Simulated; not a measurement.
# CdS (Greenockite): the cost of one run

Computed with an electronic-structure code, driven from Python. Level of theory: DFT PBE+D4, plane waves, PAW.

## Step 1: The system

Symmetry: P6_3mc, No. 186, hexagonal system. The conventional cell has a = 4.150 Å, b = 4.150 Å, c = 6.737 Å, α = 90.00°, β = 90.00°, γ = 120.00°. Around Cd (site symmetry 3m) lie 4 S at 2.53 to 2.54 Å. S (site symmetry 3m) is surrounded by 4 Cd at 2.53 to 2.54 Å.

The script holds or builds the structure itself.

## Step 2: The script

optics.py reads:

```python
# -*- coding: utf-8 -*-
import dft as az
import numpy as np

vectors = np.array([
    [4.15, 0.0, 0.0],
    [-2.075, 3.59400543, 0.0],
    [0.0, 0.0, 6.737],
])
crystal = (
    az.Lattice.of(vectors)
    .atom("Cd", (1 / 3, 2 / 3, 0.0))
    .atom("Cd", (2 / 3, 1 / 3, 0.5))
    .atom("S", (1 / 3, 2 / 3, 0.375))
    .atom("S", (2 / 3, 1 / 3, 0.875))
)

calculation = crystal.calculation()
calculation = calculation.occupations(az.OccupationsMethod.FIXED)
calculation = calculation.initial_density(normalization="atom")
calculation = calculation.basis(31 * az.Ry)
calculation = calculation.functional("pbe", dispersion="D4")
calculation = calculation.scf(tolerance=1e-09, max_iterations=60)
calculation = calculation.kpoints(3, 3, 2)
calculation = calculation.optics(energy_step=0.1, nscf_kmesh=(7, 7, 4), scissors=1.0)
out = calculation.run(threads=1, pin="off")
spectra = out.optics()
energy, filling = np.asarray(spectra.photon_energy_ev), spectra.band_filling
gapped = filling.kind == "insulating"
eps1 = np.asarray(filling.eps1 if gapped else filling.eps1_interband)[:3].mean(axis=0)
eps2 = np.asarray(filling.eps2 if gapped else filling.eps2_interband)[:3].mean(axis=0)
print("filling:", filling.kind, "- valid up to", round(spectra.valid_up_to_ev, 2), "eV,", spectra.n_bands, "bands")
top = min(10, spectra.valid_up_to_ev)
index = np.sqrt(eps1 + 1j * eps2)
reflect = np.abs((index - 1) / (index + 1)) ** 2
alpha = 2 * energy * index.imag / 1973.27 * 1e8
print("E (eV)     n       k       R     alpha (1e5/cm)")
for e in np.arange(0.5, top + 0.01, 0.5):
    i = int(np.argmin(np.abs(energy - e)))
    print(f"{e:5.1f} {index[i].real:7.3f} {index[i].imag:7.3f} {reflect[i]:7.3f} {alpha[i] / 1e5:10.3f}")
if gapped:
    print("eps_inf, bands beyond those summed included:", np.round(filling.eps_inf[:3], 3))
print("f-sum electrons:", np.round(filling.get("f_sum_n_eff"), 3))
```

## Step 3: The run

Launch:

```sh
> python optics.py
```

**Question.** How long does this script take on 1 thread of Arm Neoverse V2, shared host, and how much memory does it need?

About 83 s, with a peak of 0.74 GiB.
